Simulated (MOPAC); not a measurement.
**SnCNCl2F (SMILES N#[C][Sn]([F])([Cl])[Cl]) at PM3**

Aim: the adiabatic ionisation energy of SnCNCl2F at PM3, from 2 runs. 

Program for the calculation: MOPAC 23.2.5.

2 further runs of the same task are left out: 1 that didn't finish, 1 set aside as unsound or not needed.

### 1 Starting point

The species is SnCNCl2F (6 atoms), meant as a singlet with charge 0. As SMILES, `N#[C][Sn]([F])([Cl])[Cl]`. All atoms were displaced at random from a relaxed shape. The run starts from this shape.

Bond lengths: N1–C2 1.156 Å, C2–Sn3 2.070 Å, Sn3–F4 1.923 Å, Sn3–Cl5 2.273 Å, Sn3–Cl6 2.247 Å. Angles: N1–C2–Sn3 178.5°, C2–Sn3–F4 107.0°, C2–Sn3–Cl5 111.1°, C2–Sn3–Cl6 111.1°, F4–Sn3–Cl5 107.0°, F4–Sn3–Cl6 107.6°, Cl5–Sn3–Cl6 112.8°.

### 2 A geometry optimisation at PM3

job.mop reads:

```
PM3 DISP EF GRADIENTS PRECISE CYCLES=300 GNORM=0.02 AUX(PRECISION=9) THREADS=1


N      1.618800 +1    -1.863325 +1     1.139294 +1
C      0.916256 +1    -1.076569 +1     0.665967 +1
Sn    -0.308043 +1     0.337156 +1    -0.221684 +1
F     -1.792675 +1    -0.611016 +1    -0.991903 +1
Cl     0.762522 +1     1.393038 +1    -1.926851 +1
Cl    -1.134167 +1     1.765467 +1     1.303942 +1
```

Command:

```console
$ mopac job.mop
```

job.out:

```text
MOPAC v23.2.5
PM3 CALCULATION RESULTS

 *  PM3        - The PM3 Hamiltonian to be used
 *  PRECISE    - TIGHTER CRITERIA TO BE USED
 *  EF         - USE EF ROUTINE FOR MINIMUM SEARCH
 *  THREADS=1  - MULTI-THREADING NOT USED
 *  CYCLES=    - DO A MAXIMUM OF 300 STEPS
 *  GNORM      - EXIT WHEN GRADIENT NORM DROPS BELOW 0.020
 *  AUX        - OUTPUT AUXILIARY INFORMATION
 *  GRADIENTS  - ALL GRADIENTS TO BE PRINTED
 *  DISP       - PRINT DISPERSION AND HYDROGEN BOND ENERGIES
PM3 DISP EF GRADIENTS PRECISE CYCLES=300 GNORM=0.02 AUX(PRECISION=9) THREADS=1

   ATOM   CHEMICAL          X               Y               Z
  NUMBER   SYMBOL      (ANGSTROMS)     (ANGSTROMS)     (ANGSTROMS)

     1       N          1.61880000  *  -1.86332500  *   1.13929400  *
     2       C          0.91625600  *  -1.07656900  *   0.66596700  *
     3      Sn         -0.30804300  *   0.33715600  *  -0.22168400  *
     4       F         -1.79267500  *  -0.61101600  *  -0.99190300  *
     5      Cl          0.76252200  *   1.39303800  *  -1.92685100  *
     6      Cl         -1.13416700  *   1.76546700  *   1.30394200  *

          CARTESIAN COORDINATES

    NO.       ATOM           X           Y           Z

     1         N          1.6188     -1.8633      1.1393
     2         C          0.9163     -1.0766      0.6660
     3        Sn         -0.3080      0.3372     -0.2217
     4         F         -1.7927     -0.6110     -0.9919
     5        Cl          0.7625      1.3930     -1.9269
     6        Cl         -1.1342      1.7655      1.3039

           Empirical Formula: C N Sn F Cl2  =     6 atoms

      MOLECULAR POINT GROUP   :   C1

      RHF CALCULATION, NO. OF DOUBLY OCCUPIED LEVELS = 17

          Geometry optimization using EF

          DIAGONAL MATRIX USED AS START HESSIAN

 CYCLE:     1 TIME:   0.008 TIME LEFT:  2.00D  GRAD.:    57.653 HEAT: -68.64214
 CYCLE:     2 TIME:   0.000 TIME LEFT:  2.00D  GRAD.:    72.888 HEAT: -69.45317
 CYCLE:     3 TIME:   0.000 TIME LEFT:  2.00D  GRAD.:    39.673 HEAT: -70.49196
 CYCLE:     4 TIME:   0.000 TIME LEFT:  2.00D  GRAD.:    12.219 HEAT: -70.71579
 CYCLE:     5 TIME:   0.008 TIME LEFT:  2.00D  GRAD.:    11.555 HEAT: -70.76468
 CYCLE:     6 TIME:   0.000 TIME LEFT:  2.00D  GRAD.:     3.362 HEAT: -70.79177
 CYCLE:     7 TIME:   0.000 TIME LEFT:  2.00D  GRAD.:     1.653 HEAT: -70.79855
 CYCLE:     8 TIME:   0.000 TIME LEFT:  2.00D  GRAD.:     1.744 HEAT: -70.80886
 CYCLE:     9 TIME:   0.000 TIME LEFT:  2.00D  GRAD.:     1.929 HEAT: -70.81554
 CYCLE:    10 TIME:   0.000 TIME LEFT:  2.00D  GRAD.:     0.962 HEAT: -70.82127
 CYCLE:    11 TIME:   0.000 TIME LEFT:  2.00D  GRAD.:     0.539 HEAT: -70.82224
 CYCLE:    12 TIME:   0.000 TIME LEFT:  2.00D  GRAD.:     0.323 HEAT: -70.82268
 CYCLE:    13 TIME:   0.008 TIME LEFT:  2.00D  GRAD.:     0.275 HEAT: -70.82285
 CYCLE:    14 TIME:   0.000 TIME LEFT:  2.00D  GRAD.:     0.188 HEAT: -70.82292
 CYCLE:    15 TIME:   0.000 TIME LEFT:  2.00D  GRAD.:     0.103 HEAT: -70.82302
 CYCLE:    16 TIME:   0.000 TIME LEFT:  2.00D  GRAD.:     0.071 HEAT: -70.82303
 CYCLE:    17 TIME:   0.000 TIME LEFT:  2.00D  GRAD.:     0.063 HEAT: -70.82304
 CYCLE:    18 TIME:   0.000 TIME LEFT:  2.00D  GRAD.:     0.054 HEAT: -70.82309
 CYCLE:    19 TIME:   0.000 TIME LEFT:  2.00D  GRAD.:     0.032 HEAT: -70.82310
 CYCLE:    20 TIME:   0.000 TIME LEFT:  2.00D  GRAD.:     0.044 HEAT: -70.82310
 CYCLE:    21 TIME:   0.008 TIME LEFT:  2.00D  GRAD.:     0.028 HEAT: -70.82310
 CYCLE:    22 TIME:   0.000 TIME LEFT:  2.00D  GRAD.:     0.036 HEAT: -70.82310
 CYCLE:    23 TIME:   0.000 TIME LEFT:  2.00D  GRAD.:     0.016 HEAT: -70.82310

     GRADIENT =  0.01631 IS LESS THAN CUTOFF =  0.02000

 -------------------------------------------------------------------------------
 PM3 DISP EF GRADIENTS PRECISE CYCLES=300 GNORM=0.02 AUX(PRECISION=9) THREADS=1

     GEOMETRY OPTIMISED USING EIGENVECTOR FOLLOWING (EF).
     SCF FIELD WAS ACHIEVED

                              PM3 CALCULATION

          FINAL HEAT OF FORMATION =        -70.82310 KCAL/MOL =    -296.32387 KJ/MOL

          TOTAL ENERGY            =     -33149.18329 KCAL/MOL = ELECTRONIC ENERGY + CORE-CORE REPULSION
          ENERGY OF ATOMS         =      33078.36018 KCAL/MOL
                              SUM =        -70.82310 KCAL/MOL
          DISPERSION ENERGY       =          0.00000 KCAL/MOL
                              SUM =        -70.82310 KCAL/MOL = FINAL HEAT OF FORMATION

          TOTAL ENERGY            =      -1437.48464 EV
          ELECTRONIC ENERGY       =      -3531.64114 EV
          CORE-CORE REPULSION     =       2094.15650 EV
          COSMO AREA              =        152.47 SQUARE ANGSTROMS
          COSMO VOLUME            =        144.92 CUBIC ANGSTROMS

          GRADIENT NORM           =          0.01631          =       0.00666 PER ATOM
          IONIZATION POTENTIAL    =         12.136110 EV
          HOMO LUMO ENERGIES (EV) =        -12.136 -3.693
          NO. OF FILLED LEVELS    =         17
          MOLECULAR WEIGHT        =        234.6121         POINT GROUP:  Cs

          MOLECULAR DIMENSIONS (Angstroms)

            Atom       Atom       Distance
           Cl     6    N     1     4.54842
           Cl     5   Cl     6     3.49960
           Cl     6    F     4     2.65170

          SCF CALCULATIONS        =         27

          WALL-CLOCK TIME         =      0.031 SECONDS
          COMPUTATION TIME        =      0.029 SECONDS

       FINAL  POINT  AND  DERIVATIVES

   PARAMETER     ATOM    TYPE            VALUE        GRADIENT
      1          1  N    CARTESIAN X     1.587733      0.008127  KCAL/ANGSTROM
      2          1  N    CARTESIAN Y    -1.834018      0.000855  KCAL/ANGSTROM
      3          1  N    CARTESIAN Z     1.132902     -0.004418  KCAL/ANGSTROM
      4          2  C    CARTESIAN X     0.894885     -0.006233  KCAL/ANGSTROM
      5          2  C    CARTESIAN Y    -1.050404      0.000136  KCAL/ANGSTROM
      6          2  C    CARTESIAN Z     0.635598      0.000438  KCAL/ANGSTROM
      7          3 Sn    CARTESIAN X    -0.293860     -0.007476  KCAL/ANGSTROM
      8          3 Sn    CARTESIAN Y     0.305107      0.000179  KCAL/ANGSTROM
      9          3 Sn    CARTESIAN Z    -0.218803      0.002422  KCAL/ANGSTROM
     10          4  F    CARTESIAN X    -1.782590      0.004590  KCAL/ANGSTROM
     11          4  F    CARTESIAN Y    -0.609801     -0.001061  KCAL/ANGSTROM
     12          4  F    CARTESIAN Z    -0.984541     -0.003644  KCAL/ANGSTROM
     13          5 Cl    CARTESIAN X     0.785669     -0.000731  KCAL/ANGSTROM
     14          5 Cl    CARTESIAN Y     1.397705     -0.003637  KCAL/ANGSTROM
     15          5 Cl    CARTESIAN Z    -1.965519      0.002013  KCAL/ANGSTROM
     16          6 Cl    CARTESIAN X    -1.158680      0.001723  KCAL/ANGSTROM
     17          6 Cl    CARTESIAN Y     1.784900      0.003529  KCAL/ANGSTROM
     18          6 Cl    CARTESIAN Z     1.353643      0.003190  KCAL/ANGSTROM

   ATOM   CHEMICAL          X               Y               Z
  NUMBER   SYMBOL      (ANGSTROMS)     (ANGSTROMS)     (ANGSTROMS)

     1       N          1.58773343  *  -1.83401766  *   1.13290169  *
     2       C          0.89488473  *  -1.05040395  *   0.63559794  *
     3      Sn         -0.29386020  *   0.30510690  *  -0.21880288  *
     4       F         -1.78259001  *  -0.60980088  *  -0.98454057  *
     5      Cl          0.78566865  *   1.39770475  *  -1.96551933  *
     6      Cl         -1.15868033  *   1.78490042  *   1.35364349  *

                             CARTESIAN COORDINATES

   1    N        1.587733426    -1.834017656     1.132901691
   2    C        0.894884733    -1.050403952     0.635597939
   3   Sn       -0.293860203     0.305106896    -0.218802876
   4    F       -1.782590012    -0.609800884    -0.984540569
   5   Cl        0.785668649     1.397704748    -1.965519328
   6   Cl       -1.158680328     1.784900419     1.353643493

           Empirical Formula: C N Sn F Cl2  =     6 atoms

      MOLECULAR POINT GROUP   :   Cs

                  EIGENVALUES
 -56.35048 -56.08373 -31.53033 -21.86115 -19.33345 -17.24461 -16.89035 -16.42783
 -14.60906 -14.34204 -13.93301 -13.11739 -13.05535 -12.40394 -12.27580 -12.25319
 -12.13611  -3.69289  -1.41935  -1.12405  -0.75553   0.76719   0.84271   5.27742

              NET ATOMIC CHARGES AND DIPOLE CONTRIBUTIONS

  ATOM NO.   TYPE          CHARGE      No. of ELECS.   s-Pop       p-Pop
    1          N           0.078256        4.9217     1.73095     3.19080
    2          C          -0.553301        4.5533     1.42863     3.12467
    3         Sn           1.405182        2.5948     1.00952     1.58530
    4          F          -0.365329        7.3653     1.67308     5.69225
    5         Cl          -0.282424        7.2824     1.97731     5.30512
    6         Cl          -0.282384        7.2824     1.97731     5.30507
 DIPOLE           X         Y         Z       TOTAL
 POINT-CHG.    -0.131     0.915    -0.182     0.942
 HYBRID        -0.005    -0.592     0.066     0.596
 SUM           -0.136     0.322    -0.116     0.368

          ATOMIC ORBITAL ELECTRON POPULATIONS

     Atom    s        px        py        pz
    1  N   1.73095   1.07102   1.09907   1.02070
    2  C   1.42863   1.04441   1.04937   1.03090
    3 Sn   1.00952   0.52595   0.53534   0.52401
    4  F   1.67308   1.84162   1.91915   1.93148
    5 Cl   1.97731   1.84296   1.84150   1.62066
    6 Cl   1.97731   1.88169   1.73225   1.69113

 *                    *
 * JOB ENDED NORMALLY *
 *                    *

 TOTAL JOB TIME:             0.03 SECONDS

 == MOPAC DONE ==
```

Run time: 0.06 s. Hardware: 1 thread of Intel Xeon 6975P-C (Granite Rapids), shared host.

The path in brief:

```csv
step,energy from the first frame kept (eV),largest force (eV/Å)
0,0.0000,1.7970
1,-0.0352,2.3796
2,-0.0802,1.2096
3,-0.0899,0.3739
4,-0.0920,0.3353
5,-0.0932,0.1158
6,-0.0935,0.0499
7,-0.0940,0.0426
8,-0.0942,0.0508
9,-0.0945,0.0296
10,-0.0945,0.0190
11,-0.0946,0.0103
12,-0.0946,0.0081
13,-0.0946,0.0057
14,-0.0946,0.0023
15,-0.0946,0.0018
16,-0.0946,0.0016
17,-0.0946,0.0014
18,-0.0946,0.0009
19,-0.0946,0.0015
20,-0.0946,0.0009
21,-0.0946,0.0010
22,-0.0946,0.0004
```

After the run. Bond lengths: N1–C2 1.158 Å, C2–Sn3 1.995 Å, Sn3–F4 1.908 Å, Sn3–Cl5 2.326 Å, Sn3–Cl6 2.326 Å. Angles: N1–C2–Sn3 179.8°, C2–Sn3–F4 108.1°, C2–Sn3–Cl5 111.4°, C2–Sn3–Cl6 111.4°, F4–Sn3–Cl5 106.6°, F4–Sn3–Cl6 106.6°, Cl5–Sn3–Cl6 112.4°.

[end of part 1 of 2]
